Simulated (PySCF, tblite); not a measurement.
# C₅H₅BrNOP: geometry, infrared bands and NMR shifts

Aim: predict the infrared bands and NMR shifts of C₅H₅BrNOP (`COc1cpcc(Br)n1`).

Programs: tblite 0.8.0 and PySCF 2.14.0, with density-fitted response routines of our own. Each step states its level of theory. These are calculated values for one molecule in the gas phase, unless marked as measured. Atoms count from 0, in the outputs and in this text.

### Step 1. The starting structure

14 atoms, charge 0, multiplicity 1; geometry from: force field or distance geometry start.

Bonds of the start (Å): C0–O1 1.42, O1–C2 1.40, C2–C3 1.39, C3–P4 1.84, P4–C5 1.85, C5–C6 1.39, C6–Br7 1.91, C6–N8 1.36, N8–C2 1.36, C0–H9 1.11, C0–H10 1.09, C0–H11 1.09, C3–H12 1.09, C5–H13 1.09.

### Step 2. Geometry optimisation with GFN2-xTB

What the job is given:

```
{"job": {"kind": "relax", "xc": "GFN2-xTB", "basis": "xTB"}, "charge": 0, "multiplicity": 1}
C     -2.289900    -0.905000     0.018900
O     -1.760900     0.344300     0.449700
C     -0.373100     0.443000     0.263100
C      0.143300     1.668700     0.681900
P      1.934100     2.062800     0.551500
C      2.487500     0.488800    -0.239100
C      1.605600    -0.540400    -0.527700
Br     2.362100    -2.101900    -1.329700
N      0.268700    -0.605800    -0.308300
H     -3.378400    -0.885400     0.224500
H     -1.873500    -1.743700     0.576400
H     -2.167400    -1.037500    -1.057600
H     -0.511900     2.410800     1.140400
H      3.553200     0.400800    -0.466300
```

Launch:

```sh
OMP_NUM_THREADS=1 python probes_run.py task.json out
```

This one command runs all jobs of the session in turn.

Standard output:

```text
step      E/eV     max force
  0    -729.51702    3.415
  1    -729.87466    1.647
  2    -729.99831    0.875
  3    -730.02613    0.388
  4    -730.04127    0.303
  5    -730.05155    0.364
  6    -730.06221    0.239
  7    -730.06516    0.119
  8    -730.06626    0.067
  9    -730.06664    0.052
 10    -730.06694    0.052
 11    -730.06722    0.066
 12    -730.06745    0.048
 13    -730.06756    0.025
 14    -730.06761    0.020
 15    -730.06764    0.020
 16    -730.06769    0.024
 17    -730.06773    0.019
 18    -730.06776    0.014
 19    -730.06778    0.014
 20    -730.06781    0.019
 21    -730.06785    0.019
 22    -730.06788    0.018
 23    -730.06790    0.016
 24    -730.06792    0.016
 25    -730.06795    0.021
 26    -730.06798    0.018
 27    -730.06800    0.011
 28    -730.06801    0.010
```

The steps of the relaxation:

| step | energy from step 0 (eV) | largest force (eV/Å) |
| --- | --- | --- |
| 0 | 0.0000 | 3.4150 |
| 1 | -0.3576 | 1.6467 |
| 2 | -0.4813 | 0.8746 |
| 3 | -0.5091 | 0.3884 |
| 4 | -0.5243 | 0.3034 |
| 5 | -0.5345 | 0.3644 |
| 6 | -0.5452 | 0.2388 |
| 7 | -0.5481 | 0.1188 |
| 8 | -0.5492 | 0.0671 |
| 9 | -0.5496 | 0.0516 |
| 10 | -0.5499 | 0.0525 |
| 11 | -0.5502 | 0.0660 |
| 12 | -0.5504 | 0.0483 |
| 13 | -0.5505 | 0.0251 |
| 14 | -0.5506 | 0.0204 |
| 15 | -0.5506 | 0.0204 |
| 16 | -0.5507 | 0.0240 |
| 17 | -0.5507 | 0.0186 |
| 18 | -0.5507 | 0.0137 |
| 19 | -0.5508 | 0.0145 |
| 20 | -0.5508 | 0.0194 |
| 21 | -0.5508 | 0.0189 |
| 22 | -0.5509 | 0.0177 |
| 23 | -0.5509 | 0.0156 |
| 24 | -0.5509 | 0.0163 |
| 25 | -0.5509 | 0.0211 |
| 26 | -0.5510 | 0.0181 |
| 27 | -0.5510 | 0.0110 |
| 28 | -0.5510 | 0.0098 |

Close pairs (by a distance rule), those that changed most:

| bond | before (Å) | after (Å) | change (Å) |
| --- | --- | --- | --- |
| C3–P4 | 1.838 | 1.722 | -0.116 |
| P4–C5 | 1.846 | 1.742 | -0.104 |
| O1–C2 | 1.404 | 1.336 | -0.067 |
| C6–N8 | 1.356 | 1.311 | -0.045 |
| C2–N8 | 1.356 | 1.323 | -0.033 |
| C0–H9 | 1.108 | 1.088 | -0.020 |
| C5–C6 | 1.386 | 1.371 | -0.015 |
| C5–H13 | 1.093 | 1.080 | -0.013 |

The next job starts from the end point, and lists it.

### Step 3. Harmonic vibrations with GFN2-xTB

What the job is given:

```
{"job": {"kind": "ir", "xc": "GFN2-xTB", "basis": "xTB"}, "charge": 0, "multiplicity": 1}
C     -2.278706    -0.911367     0.012654
O     -1.695728     0.308859     0.436250
C     -0.378131     0.441271     0.256431
C      0.199443     1.642527     0.672737
P      1.877428     2.000920     0.526529
C      2.431024     0.523232    -0.210991
C      1.569713    -0.503459    -0.500242
Br     2.283401    -2.092505    -1.314771
N      0.276329    -0.566657    -0.296349
H     -3.339243    -0.828811     0.239213
H     -1.838752    -1.754599     0.548761
H     -2.127714    -1.059111    -1.058576
H     -0.460800     2.377884     1.108735
H      3.481058     0.421344    -0.442548
```

Standard output:

```text
mode    cm-1     km/mol
  1      92.1      2.99
  2     131.8      0.02
  3     133.1      1.99
  4     143.8      0.25
  5     205.5      1.58
  6     249.1      0.17
  7     271.4      5.33
  8     276.9      4.87
  9     401.1      0.73
 10     443.5      4.99
 11     548.7      0.52
 12     560.1      6.15
 13     662.3     27.20
 14     773.7     22.94
 15     792.0     76.06
 16     805.5      2.10
 17     877.3     26.76
 18     903.9     12.16
 19     980.2      6.47
 20    1051.7      5.97
 21    1120.2      1.42
 22    1121.4     31.60
 23    1160.8      7.72
 24    1199.9    140.34
 25    1288.9    118.84
 26    1353.1    180.18
 27    1396.2     44.52
 28    1443.3      9.55
 29    1456.4    251.78
 30    1467.4    154.83
 31    1546.5    243.70
 32    2972.8     17.19
 33    2985.8     15.87
 34    3037.5     13.33
 35    3077.2      4.72
 36    3079.0      2.08
```

Which atoms move in the most intense modes:

| cm⁻¹ | km/mol | atoms |
| --- | --- | --- |
| 792 | 76.1 | C6 55 %, O1 17 % |
| 1200 | 140.3 | O1 28 %, H12 21 %, C3 19 %, C2 14 % |
| 1289 | 118.8 | C5 36 %, H13 19 %, C2 19 %, C6 15 % |
| 1353 | 180.2 | C2 31 %, C3 17 %, C6 14 % |
| 1396 | 44.5 | H9 27 %, H10 22 %, H11 22 % |
| 1456 | 251.8 | N8 35 %, C2 34 % |
| 1467 | 154.8 | H10 35 %, H11 35 % |
| 1546 | 243.7 | C6 43 %, C2 19 %, C5 14 %, C3 12 % |

### Step 4. Nuclear shieldings: PBE0/pcSseg-1

Same as in step 3 but for these lines:

```diff
@@ -1,2 +1,2 @@
-{"job": {"kind": "ir", "xc": "GFN2-xTB", "basis": "xTB"}, "charge": 0, "multiplicity": 1}
+{"job": {"kind": "nmr", "xc": "PBE0", "basis": "pcSseg-1"}, "charge": 0, "multiplicity": 1}
 C     -2.278706    -0.911367     0.012654
```

With the program's defaults for keys left out, this is: GIAO PBE0/pcSseg-1 NMR shielding, non-relativistic, gas phase.

Standard output:

```text
coarse grid: 62304 points
cycle   1  E = -3237.8050612736  dE =  4.396e-01  |g| = 8.983e-01  |ddm| = 3.933e+00
cycle   2  E = -3237.7345390564  dE =  7.052e-02  |g| = 9.194e-01  |ddm| = 1.001e+00
cycle   3  E = -3237.8707453958  dE = -1.362e-01  |g| = 2.786e-01  |ddm| = 7.694e-01
cycle   4  E = -3237.8836249691  dE = -1.288e-02  |g| = 1.081e-01  |ddm| = 2.748e-01
cycle   5  E = -3237.8862412891  dE = -2.616e-03  |g| = 2.758e-02  |ddm| = 1.176e-01
cycle   6  E = -3237.8864180016  dE = -1.767e-04  |g| = 7.855e-03  |ddm| = 2.986e-02
cycle   7  E = -3237.8864324300  dE = -1.443e-05  |g| = 2.105e-03  |ddm| = 8.437e-03
cycle   8  E = -3237.8864333236  dE = -8.936e-07  |g| = 5.841e-04  |ddm| = 2.046e-03
final grid: 130104 points
cycle   9  E = -3237.8864788419  dE =  1.121e-07  |g| = 9.289e-04  |ddm| = 1.876e-03
cycle  10  E = -3237.8864783396  dE =  5.023e-07  |g| = 1.699e-03  |ddm| = 2.629e-03
cycle  11  E = -3237.8864790423  dE = -7.027e-07  |g| = 1.602e-04  |ddm| = 1.767e-03
cycle  12  E = -3237.8864790476  dE = -5.348e-09  |g| = 1.987e-05  |ddm| = 1.456e-04
cycle  13  E = -3237.8864790477  dE = -8.276e-11  |g| = 4.322e-06  |ddm| = 2.097e-05
converged SCF energy = -3237.8864790477

GIAO shielding tensors (ppm)
atom      isotropic    diamagn.    paramagn.     s11        s22        s33       span
  0 C      130.527     244.999    -114.473    105.055    112.571    173.954     68.898
  1 O      192.082     397.638    -205.556     84.783    242.058    249.404    164.621
  2 C       16.261     251.505    -235.244    -58.699      9.046     98.435    157.135
  3 C       46.459     260.807    -214.348    -99.543     62.417    176.504    276.047
  4 P       29.488     965.636    -936.148   -327.064    -79.043    494.570    821.634
  5 C       40.712     262.498    -221.786   -105.007     66.827    160.316    265.322
  6 C       18.409     246.379    -227.970    -64.364     41.427     78.165    142.529
  7 Br    1730.961    3122.070   -1391.109    990.207   1315.318   2887.356   1897.149
  8 N      -45.175     341.410    -386.585   -275.029    -90.759    230.262    505.291
  9 H       27.689      27.769      -0.080     23.295     26.565     33.208      9.913
 10 H       27.621      29.636      -2.015     23.654     26.186     33.023      9.369
 11 H       27.622      29.628      -2.007     23.658     26.182     33.025      9.367
 12 H       23.527      30.380      -6.854     20.820     21.315     28.444      7.624
 13 H       23.308      30.084      -6.776     19.826     20.112     29.986     10.161
```

It took 39 s on 1 thread of Intel Xeon Platinum 8488C, shared host; peak memory 0.86 GiB.

The references, computed at this level on geometries of the same kind, shield at (ppm): ¹H TMS 31.72, ¹³C TMS 186.9, ¹⁵N NH3 267.7, ¹⁷O H2O 336.1, ³¹P H3PO4 318.4, ⁷⁹Br HBr 2622. Their shielding less the atom's gives the shift. The references are single molecules in the gas phase, so shifts against H2O, NH3, PH3, H3PO4 or CFCl3 are not on the usual liquid scales and can be off by tens of ppm. Atoms listed in one row are averaged.

| atoms | environment | σ (ppm) | δ (ppm) | δ scaled to CDCl3 |
| --- | --- | --- | --- | --- |
| C2 | aromatic carbon bearing oxygen | 16.3 | 170.7 | 164.7 |
| C6 | aromatic carbon bearing bromine | 18.4 | 168.5 | 147.7 |
| C5 | aromatic CH | 40.7 | 146.2 | 140.8 |
| C3 | aromatic CH | 46.5 | 140.5 | 135.2 |
| C0 | methyl carbon bonded to O | 130.5 | 56.4 | 53.1 |
| H13 | hydrogen on an aromatic CH | 23.31 | 8.41 | 8.03 |
| H12 | hydrogen on an aromatic CH | 23.53 | 8.19 | 7.83 |
| H9, H10, H11 | hydrogen on a methyl carbon bonded to O | 27.64 | 4.07 | 3.95 |
| O1 | ether oxygen | 192.1 | 144.0 | – |
| P4 | phosphorus bonded to 2 C, in a 6-membered ring | 29.5 | 288.9 | – |
| Br7 | bromine bonded to C | 1731 | 891 | – |
| N8 | pyridine-type ring nitrogen | -45.2 | 312.9 | – |

The scaled column applies a straight-line fit of computed shieldings to shifts measured in CDCl3, with any fitted terms for Cl, Br or S neighbours (root-mean-square error 0.16 ppm for H, 1.9 ppm for C).

Charges from the same density, by scheme (e):

| atoms | Mulliken | IAO | Hirshfeld | ESP fit |
| --- | --- | --- | --- | --- |
| C0 | -0.01 | -0.21 | -0.04 | -0.01 |
| O1 | -0.47 | -0.32 | -0.10 | -0.45 |
| C2 | 0.49 | 0.35 | 0.15 | 0.71 |
| C3 | -0.43 | -0.45 | -0.13 | -0.31 |
| P4 | 0.56 | 0.47 | 0.15 | -0.04 |
| C5 | -0.33 | -0.44 | -0.14 | 0.08 |
| C6 | 0.15 | 0.10 | 0.07 | -0.12 |
| Br7 | -0.10 | -0.01 | -0.04 | -0.05 |
| N8 | -0.50 | -0.32 | -0.16 | -0.29 |

Mayer bond orders: C0–O1 0.88, O1–C2 1.09, C2–C3 1.31, C3–P4 1.39, P4–C5 1.26, C5–C6 1.35, C6–Br7 1.03, C6–N8 1.51, N8–C2 1.39.

Ring of atoms C2, C3, P4, C5, C6, N8: NICS(0) -7.0, NICS(1) -9.4, NICS(1)zz -21.5 ppm (means of both faces).

### Step 5. Outcome

| quantity | value |
| --- | --- |
| strongest single infrared mode (GFN2-xTB) | 1456 cm⁻¹, 252 km/mol |
| zero-point energy (GFN2-xTB) | 57.2 kcal/mol |
| ¹³C shifts against TMS (PBE0/pcSseg-1) | 170.7, 168.5, 146.2, 140.5, 56.4 ppm |
| ¹H shifts against TMS (PBE0/pcSseg-1, means over atoms taken as alike) | 8.41, 8.19, 4.07 ppm |
| ¹⁷O shifts against H2O (PBE0/pcSseg-1) | 144.0 ppm |
| ³¹P shifts against H3PO4 (PBE0/pcSseg-1) | 288.9 ppm |
| ⁷⁹Br shifts against HBr (PBE0/pcSseg-1) | 891 ppm |
| ¹⁵N shifts against NH3 (PBE0/pcSseg-1) | 312.9 ppm |

**Reading.** Relaxing lowered the energy by 0.551 eV in 28 steps; the close pair that moved most is C3–P4, from 1.838 to 1.722 Å. All 36 modes are real, so the xTB geometry is a minimum. Unscaled tight-binding wavenumbers are off by several per cent, some by more. Its intensities can rank the bands wrongly. C6 stands next to heavy halogen, whose spin-orbit shielding this run leaves out, so the computed shift lies too far downfield, most of all for carbon beside Br or I. At PBE0/pcSseg-1: Shielding is most anisotropic at Br7 (span 1897 ppm, paramagnetic term -1391 ppm). NICS(1)zz of -22 ppm above the planar ring from C2 marks a diatropic (aromatic) ring current. Spin-orbit coupling is left out, which matters for shieldings and couplings at and beside the heavy atoms.
